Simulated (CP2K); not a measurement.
# GeCNClF (SMILES N#[C][Ge]([F])[Cl]): PM6

Aim: the vertical ionisation energy of GeCNClF at PM6, from 2 runs. 

The calculation is run with CP2K 2026.2.

## 1. The system as given

The species is GeCNClF (5 atoms), meant as a doublet with charge 0. SMILES: `N#[C][Ge]([F])[Cl]`. Geometry: relaxed at PBE0-D4/def2-TZVP.

Bond lengths: N1–C2 1.153 Å, C2–Ge3 1.929 Å, Ge3–F4 1.725 Å, Ge3–Cl5 2.128 Å. Angles: N1–C2–Ge3 173.2°, C2–Ge3–F4 104.9°, C2–Ge3–Cl5 108.6°, F4–Ge3–Cl5 108.1°.

## 2. The energy at PM6

Input file molecule.xyz:

```xyz
5

N      1.169800    -1.332900     1.557000
C      0.647700    -0.755000     0.707300
Ge    -0.063200     0.127200    -0.853400
F     -1.722100    -0.343000    -0.913400
Cl     0.017500     2.230100    -0.539000
```

Input file gas.inp:

```
&GLOBAL
 PROJECT_NAME gas
 RUN_TYPE ENERGY
 PRINT_LEVEL MEDIUM
&END GLOBAL

&FORCE_EVAL
 METHOD QUICKSTEP
 &DFT
  CHARGE 0
  MULTIPLICITY 2
  LSD T
  ! Quickstep
  &QS
   METHOD PM6
   EPS_DEFAULT 1.0E-10
   &SE
    &COULOMB
     CUTOFF [angstrom] 50
     RC_RANGE [angstrom] 0
    &END COULOMB
    &EXCHANGE
     CUTOFF [angstrom] 50
     RC_RANGE [angstrom] 0
    &END EXCHANGE
   &END SE
  &END QS
  ! isolated system
  &POISSON
   PERIODIC NONE
   POISSON_SOLVER ANALYTIC
  &END POISSON
  ! SCF settings
  &SCF
   SCF_GUESS ATOMIC
   EPS_SCF 1.0E-07
   MAX_SCF 80
   ADDED_MOS 8
   &DIAGONALIZATION
    ALGORITHM STANDARD
   &END DIAGONALIZATION
   &MIXING
    METHOD DIRECT_P_MIXING
    ALPHA 0.4
   &END MIXING
  &END SCF
  ! extra output
  &PRINT
   &MOMENTS
    PERIODIC F
    REFERENCE COM
    MAX_MOMENT 1
   &END MOMENTS
   &MO ON
    ENERGIES T
    OCCUPATION_NUMBERS T
    NDIGITS 6
    &EACH
     QS_SCF 0
    &END EACH
    ADD_LAST NUMERIC
   &END MO
   &HIRSHFELD OFF
   &END HIRSHFELD
  &END PRINT
 &END DFT
 ! structure
 &SUBSYS
  ! vacuum box
  &CELL
   ABC [angstrom] 12.9 13.6 12.5
   PERIODIC NONE
  &END CELL
  &TOPOLOGY
   COORD_FILE_NAME molecule.xyz
   COORD_FILE_FORMAT XYZ
   &CENTER_COORDINATES
   &END CENTER_COORDINATES
  &END TOPOLOGY
 &END SUBSYS
&END FORCE_EVAL
```

Command:

```bash
OMP_NUM_THREADS=1 cp2k.psmp -i gas.inp > gas.out 2>&1
```

Standard output:

```text
CP2K| version string:                                       CP2K version 2026.2
[...]
 GLOBAL| Method name                                                        CP2K
[...]
 GLOBAL| Run type                                                         ENERGY
[...]
                             - Atoms:                                          5
[...]
                             - Spherical basis functions:                     25
[...]
 Number of electrons:                                                         14
[...]
     1 P_Mix/Diag. 0.40E+00    0.0     0.37617920       -36.6870801165 -3.67E+01
[...]
    26 DIIS/Diag.  0.47E-07    0.0     0.00000007       -40.7181682519 -7.82E-14
  *** SCF run converged in    26 steps ***
  Core-core repulsion energy [eV]:                           1398.73162046347329
  Core Hamiltonian energy [eV]:                             -1819.83656148771865
  Two-electron integral energy [eV]:                        -1373.78553042605540
  Electronic energy [eV]:                                   -2506.72932670074670
  Total energy [eV]:                                        -1107.99770623727295
  Atomic reference energy [eV]:                              1106.16057824555969
  Heat of formation [kcal/mol]:                               -42.36518128280900
[...]
 SE_DIPOLE| Moment [Debye]         -1.15700656      -0.26177514       2.63383172
 SE_DIPOLE| Derivative [a.u.]       0.00000000       0.00000000       0.00000000
 ENERGY| Total FORCE_EVAL ( QS ) energy [hartree]            -40.718168251862451
[...]
```

Run time: 1.5 s. Hardware: 1 thread of Intel Xeon at 2.50GHz (Skylake/Cascade Lake), shared host; peak memory 0.19 GiB.

## 3. The singlet cation at the same level

molecule.xyz is that of step 2.

Input file qs.inp:

```
&GLOBAL
 PROJECT_NAME qs
 RUN_TYPE ENERGY
 PRINT_LEVEL MEDIUM
&END GLOBAL

&FORCE_EVAL
 METHOD Quickstep
 &DFT
  CHARGE 1
  &QS
   METHOD PM6
   EPS_DEFAULT 1.0E-10
   &SE
    &COULOMB
     CUTOFF [angstrom] 50
     RC_RANGE [angstrom] 0
    &END COULOMB
    &EXCHANGE
     CUTOFF [angstrom] 50
     RC_RANGE [angstrom] 0
    &END EXCHANGE
   &END SE
  &END QS
  &POISSON
   PERIODIC NONE
   POISSON_SOLVER ANALYTIC
  &END POISSON
  &SCF
   SCF_GUESS ATOMIC
   EPS_SCF 1.0E-07
   MAX_SCF 80
   ADDED_MOS 8
   &DIAGONALIZATION
    ALGORITHM STANDARD
   &END DIAGONALIZATION
   &MIXING
    METHOD DIRECT_P_MIXING
    ALPHA 0.4
   &END MIXING
  &END SCF
  &PRINT
   &MOMENTS
    PERIODIC F
    REFERENCE COM
    MAX_MOMENT 1
   &END MOMENTS
   &MO ON
    ENERGIES T
    OCCUPATION_NUMBERS T
    NDIGITS 6
    &EACH
     QS_SCF 0
    &END EACH
    ADD_LAST NUMERIC
   &END MO
   &HIRSHFELD OFF
   &END HIRSHFELD
  &END PRINT
 &END DFT
 &SUBSYS
  &CELL
   ABC 12.9 13.6 12.5
   PERIODIC NONE
  &END CELL
  &TOPOLOGY
   COORD_FILE_NAME molecule.xyz
   COORD_FILE_FORMAT XYZ
   &CENTER_COORDINATES
   &END CENTER_COORDINATES
  &END TOPOLOGY
 &END SUBSYS
&END FORCE_EVAL
```

Command:

```bash
OMP_NUM_THREADS=1 cp2k.psmp -i qs.inp -o qs.out
```

Standard output:

```text
CP2K| version string:                                       CP2K version 2026.2
[...]
 GLOBAL| Method name                                                        CP2K
[...]
 GLOBAL| Run type                                                         ENERGY
[...]
                             - Atoms:                                          5
[...]
                             - Spherical basis functions:                     25
[...]
 Number of electrons:                                                         26
[...]
     1 P_Mix/Diag. 0.40E+00    0.0     0.75192133       -36.8444242387 -3.68E+01
[...]
    24 DIIS/Diag.  0.11E-06    0.0     0.00000010       -40.3789783198 -1.63E-13
  *** SCF run converged in    24 steps ***
  Core-core repulsion energy [eV]:                           1398.73162046347329
  Core Hamiltonian energy [eV]:                             -1777.00537429329597
  Two-electron integral energy [eV]:                        -1440.98824992998470
  Electronic energy [eV]:                                   -2497.49949925828832
  Total energy [eV]:                                        -1098.76787879481503
  Atomic reference energy [eV]:                              1106.16057824555969
  Heat of formation [kcal/mol]:                               170.47971279782911
[...]
 SE_DIPOLE| Moment [Debye]         -2.28063808       0.54426608       3.80852174
 SE_DIPOLE| Derivative [a.u.]       0.00000000       0.00000000       0.00000000
 ENERGY| Total FORCE_EVAL ( QS ) energy [hartree]            -40.378978319769594
[...]
```

It took 1.4 s on 1 thread of Intel Xeon at 2.50GHz (Skylake/Cascade Lake), shared host; peak memory 0.18 GiB.

## 4. What came out

Level: PM6.

| quantity | value |
| --- | --- |
| doublet GeCNClF: total energy | -40.71817 Eh |
| doublet GeCNClF: dipole moment | 2.89 D |
| doublet GeCNClF: HOMO energy (highest over α and β) | -9.43 eV |
| doublet GeCNClF: LUMO energy (lowest over α and β) | -3.26 eV |
| doublet GeCNClF: heat of formation | -42.4 kcal/mol |
| singlet cation: total energy | -40.37898 Eh |
| singlet cation: HOMO energy | -16.85 eV |
| singlet cation: LUMO energy | -9.03 eV |
| singlet cation: HOMO–LUMO gap | 7.82 eV |
| singlet cation: heat of formation | 170.5 kcal/mol |
| vertical ionisation energy (to the singlet cation) | 9.230 eV |

In words: The vertical ionisation energy comes to 9.23 eV (891 kJ/mol). Only the singlet of the ionised species was computed; a triplet could lie lower.
